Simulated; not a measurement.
# ThN (PbO type): from the first guess to the electronic structure, part 3 of 4

Task: find the zero-pressure cell of ThN (PbO type) and describe its electrons. The start comes from a prototype table, not from a measured structure.

DFT LDA, scalar-relativistic, plane waves, PAW. The steps go on from the part before.

## (6) Volume 24.391 Å³/atom, shape and atoms relaxed (LDA, 4×4×4 mesh)

The input, input.yaml:

```yaml
crystal:
  lattice:
    - [4.0793804646, 0.0, 0.0]
    - [0.0, 4.0793804646, 0.0]
    - [0.0, 0.0, 5.8628106784]
  atoms:
    - { symbol: Th, position: [0.5, 0.0, 0.1828924622] }
    - { symbol: Th, position: [0.0, 0.5, 0.8171075378] }
    - { symbol: "N", position: [0.0, 0.0, 0.0] }
    - { symbol: "N", position: [0.5, 0.5, 0.0] }
basis:
  ecutwfc: 420
  ecutrho_ratio: 4
kpoints:
  mp_grid: { grid: [4, 4, 4] }
hamiltonian:
  xc: lda
scf:
  occupations: { method: gaussian, width: 0.05 }
output:
  forces: true
  stress: true
  eigenvalues: true
relax:
  f_tol: 0.01
  max_steps: 40
  cell: { stress_tol: 0.1, fix: [volume] }
```

The run is started by

```sh
dft run input.yaml --threads 4 --pin off --max-ram 4096MiB --backend cpu --events-out ev --progress --plain --runs-dir out
```

Output:

```text
Warning: RAYON_NUM_THREADS=4 ignored (pool sized by the plan → 4); use --threads N
Engine: dft, aarch64-unknown-linux-gnu
Pseudopotentials: kind: paw
Pseudopotential: Th, paw, valence charge 12, recommended cutoff 420 eV (normal), Th.paw
Pseudopotential: N, paw, valence charge 5, recommended cutoff 420 eV (normal), N.paw
Functional definition: SPW92
  exchange = slater_x
  correlation = pw_c
Crystal: 4 atoms, lattice volume = 97.565 Å³
Basis set: ecut = 420 eV, 1907 PW (Γ)
Bands: 21, of which v1, the nominal top of the filled ones, is band 17 counted from 1 (16 counted from 0)
Symmetry: 16 space group operations
Space group: P4/nmm (ITA 129), of the structure as read, at distance tolerance 4.6e-5 Å
k-points: 18 of 64
Non-local potential: Th, projectors of the file, l = 0: 3, l = 1: 2, l = 2: 2, l = 3: 3
Non-local potential: N, projectors of the file, l = 0: 2, l = 1: 2, l = 2: 1
PAW form: soft (Blöchl's): semilocal exchange-correlation on the pseudo side does not see the compensation charge
PAW frozen core: Th, regenerated for the run's functional, and the local potential with it (the file was generated under x = pbe(κ = 0.804, μ = 0.2195149727645171), c = pbe(β = 0.06672455060314922))
PAW frozen core: N, regenerated for the run's functional, and the local potential with it (the file was generated under x = pbe(κ = 0.804, μ = 0.2195149727645171), c = pbe(β = 0.06672455060314922))
PAW one-centre angular grid: Th, 590 points (default); XC on 64 Gauss nodes
PAW one-centre angular grid: N, 110 points (default); XC on 64 Gauss nodes
Initial density: superposition of atomic densities (neutral atoms: chi_scale 0, normalization atom), corrected by the library's trained network
Initial wavefunctions: pseudopotential atomic-orbital guess
Functional: x = slater, c = lda
SCF iter   1: F=—  HF=-26498.024410 eV  |F-HF|=—  |Δ(HF+E_count)|=         —  Δρ=6.34e-3  dr2=3.26e-2  ethr=1.77e-3  ⟨swp⟩=6.0  Hψ=1900  notcnv=0
preconditioner: auto → Kerker (q_TF=auto, 2.289 Å⁻¹)  [metal: Δε(μ)=0.053 eV  Ē_g=11.561 eV  σ=0.050 eV  W_gap=0.49  n_scr=20 (ndim 8)  ℏωp=20.6 eV  f_vac=0.000  D(μ)=9.13/eV (n_scr^D=122)]
SCF iter   2: F=—  HF=-26498.019663 eV  |F-HF|=—  |Δ(HF+E_count)|=   4.75e-3  Δρ=3.09e-3  dr2=6.97e-3  ethr=9.60e-5  ⟨swp⟩=2.8  Hψ=750  notcnv=0  defer=3
SCF iter   3: F=—  HF=-26498.019073 eV  |F-HF|=—  |Δ(HF+E_count)|=   5.90e-4  Δρ=1.34e-3  dr2=2.08e-3  ethr=2.05e-5  ⟨swp⟩=2.4  Hψ=663  notcnv=0  defer=3
SCF iter   4: F=—  HF=-26498.018869 eV  |F-HF|=—  |Δ(HF+E_count)|=   2.04e-4  Δρ=3.71e-4  dr2=1.91e-4  ethr=6.13e-6  ⟨swp⟩=2.0  Hψ=501  notcnv=0  defer=3
SCF iter   5: F=—  HF=-26498.018857 eV  |F-HF|=—  |Δ(HF+E_count)|=   1.20e-5  Δρ=7.17e-5  dr2=6.95e-6  ethr=5.62e-7  ⟨swp⟩=2.9  Hψ=639  notcnv=0  defer=3
SCF iter   6: F=—  HF=-26498.018850 eV  |F-HF|=—  |Δ(HF+E_count)|=   6.48e-6  Δρ=1.88e-5  dr2=7.42e-7  ethr=2.04e-8  ⟨swp⟩=1.6  Hψ=394  notcnv=0  defer=3
SCF iter   7: F=-26498.018850 eV  HF=-26498.018851 eV  |F-HF|=2.62e-8  |Δ(HF+E_count)|=   3.72e-8  Δρ=5.66e-6  dr2=6.90e-8  ethr=2.94e-10  ⟨swp⟩=9.2  Hψ=1962  notcnv=0
SCF 1 converged in 7 iterations: F = -26498.018850 eV  dr2 = 6.90e-8
relax step   1: F+E_penalty+E_count = -26498.01885048 eV  Δ(F+E_penalty+E_count) = +0.000e0 eV  max|allowed force component| = 6.237e-1 eV/Å  Δτ_max = 0.0000 Å  P = +2.245 GPa  Ω = 97.565 Å³  fix = [volume]  reactions: volume +2.245 GPa  (7 SCF iters, dr2 threshold 1.00e-7 eV, accepted)
[... 12 lines left out ...]
relax step   2: F+E_penalty+E_count = -26497.93778901 eV  Δ(F+E_penalty+E_count) = +8.106e-2 eV  max|allowed force component| = 1.499e0 eV/Å  Δτ_max = 0.0928 Å  P = -4.499 GPa  Ω = 97.565 Å³  energy of the carried Pulay correction = +5.549e-17 eV  fix = [volume]  (6 SCF iters, dr2 threshold 4.00e-7 eV, rejected (line search))
[... 12 lines left out ...]
relax step   3: F+E_penalty+E_count = -26498.03756908 eV  Δ(F+E_penalty+E_count) = -1.872e-2 eV  max|allowed force component| = 3.879e-2 eV/Å  Δτ_max = 0.0270 Å  P = -0.043 GPa  Ω = 97.565 Å³  fix = [volume]  reactions: volume -0.043 GPa  (9 SCF iters, accepted)
[... 8 lines left out ...]
relax step   4: F+E_penalty+E_count = -26498.03764453 eV  Δ(F+E_penalty+E_count) = -7.546e-5 eV  max|allowed force component| = 5.079e-3 eV/Å  Δτ_max = 0.0016 Å  P = +0.063 GPa  Ω = 97.565 Å³  fix = [volume]  reactions: volume +0.063 GPa  (5 SCF iters, dr2 threshold 9.41e-8 eV, accepted)
[... 10 lines left out ...]
relax step   5: F+E_penalty+E_count = -26498.03795598 eV  Δ(F+E_penalty+E_count) = -3.114e-4 eV  max|allowed force component| = 5.106e-3 eV/Å  Δτ_max = 0.0000 Å  P = +0.060 GPa  Ω = 97.565 Å³  fix = [volume]  reactions: volume +0.060 GPa  stress off target by 5.16e-2 GPa on what of the cell is left free  SCF on the basis re-selected at this cell (its energy is not comparable with the rows above)  (6 SCF iters)
basis re-selected at this cell: Δ(F+E_penalty+E_count) = -3.114e-4 eV, ΔP = -0.002 GPa vs the last step (what re-selecting the basis moved, of the pressure what is left beyond the Pulay correction that the steps carried, after the strain that the cell walked since its last selection, with what the two solves' SCF thresholds leave and, on support functions, any second-order correction that the steps lacked; it is no measure of the basis error at this ecutwfc). This SCF's stress stands 5.16e-2 GPa from its target on what of the cell is left free (relax.cell.stress_tol is 1.00e-1 GPa) and its largest allowed force component is 5.11e-3 eV/Å (relax.f_tol is 1.00e-2 eV/Å): within both
SCF converged after 6 iterations
Free energy (F): -26498.037956 eV
Harris-Foulkes:  -26498.037956 eV  (|F-HF|=7.28e-12)
Internal energy: -26498.025188 eV  (E = F + TS)
E sigma→0 (E₀):  -26498.031572 eV
Entropy (-TS):   -0.012768 eV (-3.192 meV/atom)
Fermi energy:    10.937620 eV
--- Per-component energies (eV) ---
  E_band       = -93.555362
  E_kinetic    = 716.883250
  E_local      = -1927.991223  (includes V_loc(G=0)·N_el)
  E_nonlocal   = 419.032632
  E_hartree    = 673.571452
  E_xc         = -892.190670
  E_vxc        = -510.487630  (∫ρ·V_xc dr)
  E_paw        = -23616.641126  (= ΣΔE_a)
  E_vpaw       = -138.135411  (= ΣTr[D̂ρ^β])
  E_aug_tail   = 0.000181  (compensation charges beyond the density's cutoff)
  E_ewald      = -1871.331530
  E_core_change = 0.641846  (= ΣΔE_core)
  E_smearing   = -0.012768  (= −TS)
  E_closure    = 0.000000  (closes the sum)
  Σ components = -26498.037956   (vs F -26498.037956, Δ=0.00e0)
--- Forces (eV/Å), atoms counted from 1 ---
  atom   1  Th     0.00000000    -0.00000000    -0.00510610
  atom   2  Th    -0.00000000     0.00000000     0.00510610
  atom   3  N     -0.00000000     0.00000000     0.00000000
  atom   4  N      0.00000000    -0.00000000    -0.00000000
  max |Σ_I F_I| component: 5.46e-17 eV/Å
--- Stress (GPa, compression-positive) ---
        0.085968      -0.000000       0.000000
       -0.000000       0.085968       0.000000
        0.000000       0.000000       0.008581
  P = ⅓ Tr σ = 0.0602 GPa (0.602 kbar)
--- Band table (eV; the first three rows and the last of 18) ---
  k-point 0: bands = ["-28.4951", "-28.3177", "-7.9589", "-6.8945", "-6.8945", "-6.0483", "-6.0483", "-5.9910", "-3.2641", "-1.5340", "5.5961", "6.5138", "7.0684", "7.0684", "8.1253", "8.1253", "9.2215", "12.0526", "12.2130", "12.7486", "13.1592"]
  k-point 1: bands = ["-28.4930", "-28.3199", "-7.9301", "-6.8836", "-6.8836", "-6.0649", "-6.0617", "-6.0617", "-3.2631", "-1.4548", "5.5995", "6.4736", "7.1133", "7.1133", "8.0808", "8.0808", "9.4883", "12.0996", "12.2126", "12.3070", "13.1376"]
  k-point 2: bands = ["-28.4908", "-28.3221", "-7.8995", "-6.8724", "-6.8724", "-6.1392", "-6.0755", "-6.0755", "-3.2621", "-1.3767", "5.6001", "6.4343", "7.1639", "7.1639", "8.0306", "8.0306", "9.9481", "11.3438", "12.2122", "12.7739", "12.8940"]
  k-point 17: bands = ["-28.3644", "-28.3644", "-8.6144", "-8.6144", "-6.5674", "-6.5674", "-6.4091", "-6.4091", "-0.0525", "-0.0525", "6.4484", "6.4484", "7.6723", "7.6723", "8.6171", "8.6171", "11.2345", "11.2345", "11.4220", "11.4220", "12.6866"]
--- Relaxed structure (4 steps of the walk, 3 accepted, 1 SCFs on fresh bases) ---
  F+E_penalty+E_count = -26498.03795598 eV   max|allowed force component| = 5.106e-3 eV/Å   (the final SCF, on the basis selected at the relaxed cell)
  cell:  # Å, volume = 97.5651 Å³
    - [4.096651644521478, 2.9865834090420434e-34, -1.365295272704934e-33]
    - [2.9865834090420434e-34, 4.096651644521478, 1.7066190908811676e-34]
    - [-1.9621772897734358e-33, 2.4527216122167948e-34, 5.813480532980453]
  atoms:
    - { symbol: Th, position: [0.49999999999999994, -6.681911775230489e-51, 0.18722014381779256] }
    - { symbol: Th, position: [-1.4089632549986343e-34, 0.49999999999999994, 0.8127798561822073] }
    - { symbol: N, position: [1.25405106465847e-35, 0.0, 1.4794298938970886e-19] }
    - { symbol: N, position: [0.49999999999999994, 0.49999999999999994, 1.4794298938970895e-19] }
```

Run time: 8.5 s. Hardware: 4 threads of Arm Neoverse N1, shared host; peak memory 0.41 GiB.

How the relaxation went:

```csv
step,energy from step 1 (meV/atom),largest force component (eV/Å),pressure (GPa),volume (Å³/atom)
1,0.0,0.624,2.24,24.391
2,20.3,1.499,-4.50,24.391
3,-4.7,0.039,-0.04,24.391
4,-4.7,0.005,0.06,24.391
5,-4.8,0.005,0.06,24.391
```

Step 1 is the start. Step 2 was tried and not accepted. Step 5 repeats the geometry before it on a plane-wave basis chosen anew for the final cell, which shifts the energy by -0.1 meV/atom. The run keeps the 16 symmetry operations that it found, so it can't reach a distortion that breaks them.

Read off: volume 24.391 Å³/atom, pressure 0.06 GPa, a metal on this mesh.

## (7) The same volume on a finer mesh, shape and atoms relaxed

The input, input.yaml:

```yaml
crystal:
  lattice:
    - [4.0966516445, 0.0, 0.0]
    - [0.0, 4.0966516445, 0.0]
    - [0.0, 0.0, 5.813480533]
  atoms:
    - { symbol: Th, position: [0.5, 0.0, 0.1872201438] }
    - { symbol: Th, position: [0.0, 0.5, 0.8127798562] }
    - { symbol: "N", position: [0.0, 0.0, 0.0] }
    - { symbol: "N", position: [0.5, 0.5, 0.0] }
basis:
  ecutwfc: 420
  ecutrho_ratio: 4
kpoints:
  mp_grid: { grid: [8, 8, 6] }
hamiltonian:
  xc: lda
scf:
  occupations: { method: gaussian, width: 0.05 }
output:
  forces: true
  stress: true
  eigenvalues: true
relax:
  f_tol: 0.01
  max_steps: 40
  cell: { stress_tol: 0.1, fix: [volume] }
```

The run is started by

```sh
dft run input.yaml --threads 4 --pin off --max-ram 4096MiB --backend cpu --events-out ev --progress --plain --runs-dir out
```

Output, shortened:

```text
Warning: RAYON_NUM_THREADS=4 ignored (pool sized by the plan → 4); use --threads N
[...]
[... 4 set-up lines as earlier in the session ...]
[...]
Crystal: 4 atoms, lattice volume = 97.565 Å³
Basis set: ecut = 420 eV, 1891 PW (Γ)
[...]
  cell:  # Å, volume = 97.5651 Å³
    - [4.092815768617666, -6.426916996845595e-35, 0.0]
    - [-6.426916996845595e-35, 4.092815768617666, 0.0]
    - [0.0, 0.0, 5.824382680056711]
  atoms:
    - { symbol: Th, position: [0.49999999999999994, 0.0, 0.1878797858270843] }
    - { symbol: Th, position: [0.0, 0.49999999999999994, 0.8121202141729157] }
    - { symbol: N, position: [0.0, 0.0, 0.0] }
    - { symbol: N, position: [0.49999999999999994, 0.49999999999999994, 6.625738001373765e-35] }
```

It took 19 s on 4 threads of Arm Neoverse N1, shared host; peak memory 0.46 GiB.

Step by step:

```csv
step,energy from step 1 (meV/atom),largest force component (eV/Å),pressure (GPa),volume (Å³/atom)
1,0.0,0.084,0.00,24.391
2,0.5,0.247,-0.89,24.391
3,-0.1,0.000,-0.21,24.391
4,-0.1,0.000,-0.21,24.391
```

Step 1 is the start. Step 2 was tried and not accepted. Step 4 repeats the geometry before it on a plane-wave basis chosen anew for the final cell, which leaves the energy as it was.

Result: volume 24.391 Å³/atom, pressure -0.21 GPa, a metal on this mesh.

## (8) Next volume: 24.294 Å³/atom, shape and atoms relaxed

The input, input.yaml:

```yaml
crystal:
  lattice:
    - [4.0873513886, 0.0, 0.0]
    - [0.0, 4.0873513886, 0.0]
    - [0.0, 0.0, 5.816606459]
  atoms:
    - { symbol: Th, position: [0.5, 0.0, 0.1878797858] }
    - { symbol: Th, position: [0.0, 0.5, 0.8121202142] }
    - { symbol: "N", position: [0.0, 0.0, 0.0] }
    - { symbol: "N", position: [0.5, 0.5, 0.0] }
basis:
  ecutwfc: 420
  ecutrho_ratio: 4
kpoints:
  mp_grid: { grid: [8, 8, 6] }
hamiltonian:
  xc: lda
scf:
  occupations: { method: gaussian, width: 0.05 }
output:
  forces: true
  stress: true
  eigenvalues: true
relax:
  f_tol: 0.01
  max_steps: 40
  cell: { stress_tol: 0.1, fix: [volume] }
```

The run is started by

```sh
dft run input.yaml --threads 4 --pin off --max-ram 4096MiB --backend cpu --events-out ev --progress --plain --runs-dir out
```

Output, shortened:

```text
Warning: RAYON_NUM_THREADS=4 ignored (pool sized by the plan → 4); use --threads N
[...]
[... 4 set-up lines as earlier in the session ...]
[...]
Crystal: 4 atoms, lattice volume = 97.175 Å³
Basis set: ecut = 420 eV, 1891 PW (Γ)
[...]
  cell:  # Å, volume = 97.1748 Å³
    - [4.086661337833701, 0.0, 0.0]
    - [0.0, 4.086661337833701, 0.0]
    - [0.0, 0.0, 5.818570944080824]
  atoms:
    - { symbol: Th, position: [0.5, 2.8759317197460674e-39, 0.18851598590178137] }
    - { symbol: Th, position: [-2.5883385477714605e-38, 0.5, 0.8114840140982188] }
    - { symbol: N, position: [3.163524891720674e-38, -2.8759317197460674e-39, 0.0] }
    - { symbol: N, position: [0.5, 0.5, 0.0] }
```

Wall time 19 s (4 threads of Arm Neoverse N1, shared host); peak memory 0.46 GiB.

How the relaxation went:

```csv
step,energy from step 1 (meV/atom),largest force component (eV/Å),pressure (GPa),volume (Å³/atom)
1,0.0,0.088,0.27,24.294
2,0.6,0.251,-0.73,24.294
3,-0.1,0.000,0.02,24.294
4,-0.1,0.000,0.02,24.294
```

Step 1 is the start. Step 2 was tried and not accepted. Step 4 repeats the geometry before it on a plane-wave basis chosen anew for the final cell, which leaves the energy as it was.

This gives: volume 24.294 Å³/atom, pressure 0.02 GPa, no gap.

## (9) The way to zero pressure

```csv
step,level,mesh,relaxed,volume (Å³/atom),pressure (GPa)
2,LDA,4×4×4,nothing,27.150,-21.58
3,LDA,4×4×4,"shape, atoms",27.150,-4.03
4,LDA,4×4×4,"shape, atoms",26.421,-3.14
5,LDA,4×4×4,"shape, atoms",25.100,-1.26
6,LDA,4×4×4,"shape, atoms",24.391,0.06
7,LDA,8×8×6,"shape, atoms",24.391,-0.21
8,LDA,8×8×6,"shape, atoms",24.294,0.02
```

How the cell compares, before and after:

| cell as typed | before | after | change |
| --- | --- | --- | --- |
| a (Å) | 4.417 | 4.087 | -7.5 % |
| b (Å) | 4.417 | 4.087 | -7.5 % |
| c (Å) | 5.566 | 5.819 | +4.5 % |
| volume (Å³/atom) | 27.150 | 24.294 | -10.5 % |
| shortest distance (Å) | 2.572 | 2.319 | -9.8 % |
| space group | P4/nmm | P4/nmm | same |

[end of part 3 of 4]
